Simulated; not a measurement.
# C2H4AlFS: geometry optimisation

Aim: relax C2H4AlFS at this level.

The runs use an electronic-structure code; RKS PBE0-D4/def2-SVP.

## Step 1: The system as given

9 atoms, charge 0, spin multiplicity 1.

Atoms are counted from 1 here; the program's logs count them from 0.

Bond lengths: F1–C2 1.379 Å, C2–C3 1.477 Å, C2–H6 1.118 Å, C2–H7 1.118 Å, C3–Al4 1.974 Å, C3–S5 1.669 Å, Al4–S5 2.478 Å, Al4–H8 1.595 Å, Al4–H9 1.595 Å. Angles: F1–C2–C3 112.3°, F1–C2–H6 109.4°, F1–C2–H7 109.4°, C3–C2–H6 109.3°, C3–C2–H7 109.5°, H6–C2–H7 106.7°, C2–C3–Al4 149.2°, C2–C3–S5 125.5°, Al4–C3–S5 85.3°, C3–Al4–S5 42.1°, C3–Al4–H8 116.6°, C3–Al4–H9 116.7°, S5–Al4–H8 111.9°, S5–Al4–H9 111.9°, H8–Al4–H9 126.1°, C3–S5–Al4 52.6°.

Coordinates:

```mol
C2H4AlFS
  3D, bonds by distance, orders not assigned

  9  9  0  0  0  0  0  0  0  0999 V2000
   -1.2720   -0.6692    1.6913 F   0  0
   -0.9064    0.5115    1.0807 C   0  0
    0.0211    0.2957   -0.0481 C   0  0
    1.0471   -0.9507   -1.1845 Al  0  0
    0.6772    1.4934   -1.0069 S   0  0
   -1.8211    1.0379    0.7123 H   0  0
   -0.4287    1.1865    1.8325 H   0  0
    0.2781   -1.5787   -2.4327 H   0  0
    2.4933   -1.3728   -0.6616 H   0  0
  1  2  8  0
  2  3  8  0
  2  6  8  0
  2  7  8  0
  3  4  8  0
  3  5  8  0
  4  5  8  0
  4  8  8  0
  4  9  8  0
M  END
```

## Step 2: Relaxation

The input, input.yaml:

```yaml
crystal:
  periodic: [false, false, false]
  atoms:
    - { symbol: F, position_ang: [-1.272008, -0.669183, 1.691339] }
    - { symbol: C, position_ang: [-0.906384, 0.511503, 1.080672] }
    - { symbol: C, position_ang: [0.021061, 0.295749, -0.048117] }
    - { symbol: Al, position_ang: [1.047054, -0.950723, -1.184546] }
    - { symbol: S, position_ang: [0.677166, 1.493386, -1.00692] }
    - { symbol: H, position_ang: [-1.821093, 1.037899, 0.712273] }
    - { symbol: H, position_ang: [-0.428699, 1.186504, 1.832471] }
    - { symbol: H, position_ang: [0.278056, -1.578682, -2.432728] }
    - { symbol: H, position_ang: [2.493348, -1.372752, -0.661645] }
basis:
  gaussian: { orbitals: def2-SVP }
hamiltonian:
  xc: pbe0
  dispersion: d4
output:
  forces: true
relax:
  f_tol: 0.003
  max_steps: 120
```

Started as:

```console
$ dft run input.yaml --threads 1 --pin off --max-ram 2560MiB --backend cpu --events-out ev --progress --plain --runs-dir out
```

What it wrote:

```text
Warning: RAYON_NUM_THREADS=1 ignored (pool sized by the plan → 1); use --threads N
The last accepted step is kept in <dir> (removed where the run ends without a failure and the disk answers)
Engine: dft, x86_64-unknown-linux-gnu
Functional definition: PBE0
  parameter a = 0.25
  parameter kappa = 0.804
  parameter beta = 0.06672455060314922
  exchange = (1 - a)*pbe_x(kappa = kappa, mu = beta*pi^2/3) + a*exact_x
  correlation = pbe_c(beta = beta)
1035 factors; integrals over basis functions are off by at most 2.7e-4 eV
mean field evaluation 1: about -22262.4237 eV, gradient 3.7e1 eV
mean field evaluation 2: about -22256.5153 eV, gradient 5.8e1 eV
mean field evaluation 4: about -22265.9608 eV, gradient 3.6e0 eV
mean field evaluation 8: about -22266.0140 eV, gradient 4.2e-2 eV
mean field -22266.01399528 eV, -818.2609218804 hartree, gradient 3.4e-5 eV, S^2 0.000000; 0 other end points of the search recorded, 0 dependent functions left out
the calculation of the forces begins
reference -22266.01402438 eV, -818.2609229497 hartree; 27, 27 occupied and 71, 71 virtual orbitals, 1035 factors
relax step   1: F+E_penalty+E_count = -22266.18803910 eV  Δ(F+E_penalty+E_count) = +0.000e0 eV  max|allowed force component| = 5.333e-1 eV/Å  Δτ_max = 0.0000 Å  (27 SCF iters, accepted)
these checks for a lower state are left out or cut short: starts, cluster_reference, orbital_swaps, neighbouring_geometries, increment
1035 factors; integrals over basis functions are off by at most 2.8e-4 eV
mean field evaluation 16: about -22265.9997 eV, gradient 1.1e0 eV
mean field -22266.02966064 eV, -818.2614975716 hartree, gradient 1.7e-5 eV, S^2 0.000000; 0 other end points of the search recorded, 0 dependent functions left out
the calculation of the forces begins
reference -22266.02968967 eV, -818.2614986383 hartree; 27, 27 occupied and 71, 71 virtual orbitals, 1035 factors
relax step   2: F+E_penalty+E_count = -22266.20425094 eV  Δ(F+E_penalty+E_count) = -1.621e-2 eV  max|allowed force component| = 2.745e-1 eV/Å  Δτ_max = 0.0145 Å  (31 SCF iters, accepted)
these checks for a lower state are left out or cut short: starts, cluster_reference, orbital_swaps, neighbouring_geometries, increment
1035 factors; integrals over basis functions are off by at most 2.9e-4 eV
mean field -22266.03225734 eV, -818.2615929985 hartree, gradient 1.7e-5 eV, S^2 0.000000; 0 other end points of the search recorded, 0 dependent functions left out
the calculation of the forces begins
reference -22266.03228631 eV, -818.2615940631 hartree; 27, 27 occupied and 71, 71 virtual orbitals, 1035 factors
relax step   3: F+E_penalty+E_count = -22266.20709352 eV  Δ(F+E_penalty+E_count) = -2.843e-3 eV  max|allowed force component| = 6.220e-2 eV/Å  Δτ_max = 0.0115 Å  (32 SCF iters, accepted)
these checks for a lower state are left out or cut short: starts, cluster_reference, orbital_swaps, neighbouring_geometries, increment
1035 factors; integrals over basis functions are off by at most 2.9e-4 eV
mean field evaluation 32: about -22266.0324 eV, gradient 9.0e-5 eV
mean field -22266.03237008 eV, -818.2615971417 hartree, gradient 9.0e-6 eV, S^2 0.000000; 0 other end points of the search recorded, 0 dependent functions left out
the calculation of the forces begins
reference -22266.03239905 eV, -818.2615982061 hartree; 27, 27 occupied and 71, 71 virtual orbitals, 1035 factors
relax step   4: F+E_penalty+E_count = -22266.20719874 eV  Δ(F+E_penalty+E_count) = -1.052e-4 eV  max|allowed force component| = 1.736e-2 eV/Å  Δτ_max = 0.0024 Å  (26 SCF iters, accepted)
these checks for a lower state are left out or cut short: starts, cluster_reference, orbital_swaps, neighbouring_geometries, increment
1035 factors; integrals over basis functions are off by at most 2.9e-4 eV
mean field -22266.03242144 eV, -818.2615990292 hartree, gradient 2.1e-5 eV, S^2 0.000000; 0 other end points of the search recorded, 0 dependent functions left out
the calculation of the forces begins
reference -22266.03245041 eV, -818.2616000938 hartree; 27, 27 occupied and 71, 71 virtual orbitals, 1035 factors
relax step   5: F+E_penalty+E_count = -22266.20720838 eV  Δ(F+E_penalty+E_count) = -9.640e-6 eV  max|allowed force component| = 2.114e-2 eV/Å  Δτ_max = 0.0053 Å  (26 SCF iters, accepted)
these checks for a lower state are left out or cut short: starts, cluster_reference, orbital_swaps, neighbouring_geometries, increment
1035 factors; integrals over basis functions are off by at most 2.9e-4 eV
mean field -22266.03242973 eV, -818.2615993337 hartree, gradient 8.1e-5 eV, S^2 0.000000; 0 other end points of the search recorded, 0 dependent functions left out
the calculation of the forces begins
reference -22266.03245869 eV, -818.2616003980 hartree; 27, 27 occupied and 71, 71 virtual orbitals, 1035 factors
relax step   6: F+E_penalty+E_count = -22266.20723064 eV  Δ(F+E_penalty+E_count) = -2.226e-5 eV  max|allowed force component| = 2.948e-3 eV/Å  Δτ_max = 0.0012 Å  (22 SCF iters, accepted)
1035 factors; integrals over basis functions are off by at most 2.9e-4 eV
mean field -22266.03242973 eV, -818.2615993337 hartree, gradient 8.1e-5 eV, S^2 0.000000; 1 other end points of the search recorded, 0 dependent functions left out
the calculation of the forces begins
reference -22266.03245869 eV, -818.2616003980 hartree; 27, 27 occupied and 71, 71 virtual orbitals, 1035 factors
Total energy: -22266.20725961 eV, -818.2680242132 hartree
Atom 0 at    -1.274630    -0.651709     1.685180 Å, force     0.000191    -0.000063    -0.000715 eV/Å
Atom 1 at    -0.905800     0.512514     1.079637 Å, force     0.001327    -0.000893    -0.002948 eV/Å
Atom 2 at     0.016646     0.286602    -0.044608 Å, force    -0.000394     0.000772     0.002415 eV/Å
Atom 3 at     1.047369    -0.942743    -1.185363 Å, force    -0.000023    -0.000104    -0.000327 eV/Å
Atom 4 at     0.666699     1.467935    -0.997087 Å, force    -0.000853    -0.000017     0.000126 eV/Å
Atom 5 at    -1.808703     1.037010     0.711665 Å, force    -0.001051     0.000731     0.000399 eV/Å
Atom 6 at    -0.422677     1.175871     1.822718 Å, force     0.000584     0.000390     0.001033 eV/Å
Atom 7 at     0.285939    -1.570585    -2.424220 Å, force     0.000198    -0.000549    -0.000104 eV/Å
Atom 8 at     2.483658    -1.361194    -0.665121 Å, force     0.000022    -0.000269     0.000120 eV/Å
Dipole moment:    -0.167373     0.384390     0.161433 e Å
```

Wall time 38 s (1 thread of Intel Xeon Platinum 8175M at 2.50GHz (Skylake/Cascade Lake), shared host); peak memory 0.22 GiB.

Energy and force along the way:

```
step  energy from step 1 (eV)  largest force component (eV/Å)
   1                   0.0000                          0.5333
   2                  -0.0162                          0.2745
   3                  -0.0191                          0.0622
   4                  -0.0192                          0.0174
   5                  -0.0192                          0.0211
   6                  -0.0192                          0.0029
```

Bond lengths before and after, largest changes first:

```
  bond  before (Å)  after (Å)  change (Å)
Al4–S5       2.478      2.448      -0.031
 C3–S5       1.669      1.651      -0.018
 F1–C2       1.379      1.363      -0.015
Al4–H8       1.595      1.584      -0.011
Al4–H9       1.595      1.584      -0.011
 C2–H6       1.118      1.107      -0.011
 C2–H7       1.118      1.107      -0.011
C3–Al4       1.974      1.969      -0.006
```

## Step 3: Summary of results

```
             quantity      value
        energy gained  0.0192 eV
root mean square move    0.016 Å
        dipole moment     2.16 D
```

What this shows: Bond lengths: F1–C2 1.363 Å, C2–C3 1.472 Å, C2–H6 1.107 Å, C2–H7 1.107 Å, C3–Al4 1.969 Å, C3–S5 1.651 Å, Al4–S5 2.448 Å, Al4–H8 1.584 Å, Al4–H9 1.584 Å. Angles: F1–C2–C3 112.2°, F1–C2–H6 109.4°, F1–C2–H7 109.4°, C3–C2–H6 109.3°, C3–C2–H7 109.3°, H6–C2–H7 107.2°, C2–C3–Al4 150.1°, C2–C3–S5 125.3°, Al4–C3–S5 84.6°, C3–Al4–S5 42.2°, C3–Al4–H8 116.7°, C3–Al4–H9 116.7°, S5–Al4–H8 112.1°, S5–Al4–H9 112.1°, H8–Al4–H9 126.0°, C3–S5–Al4 53.2°. No frequencies were computed here.
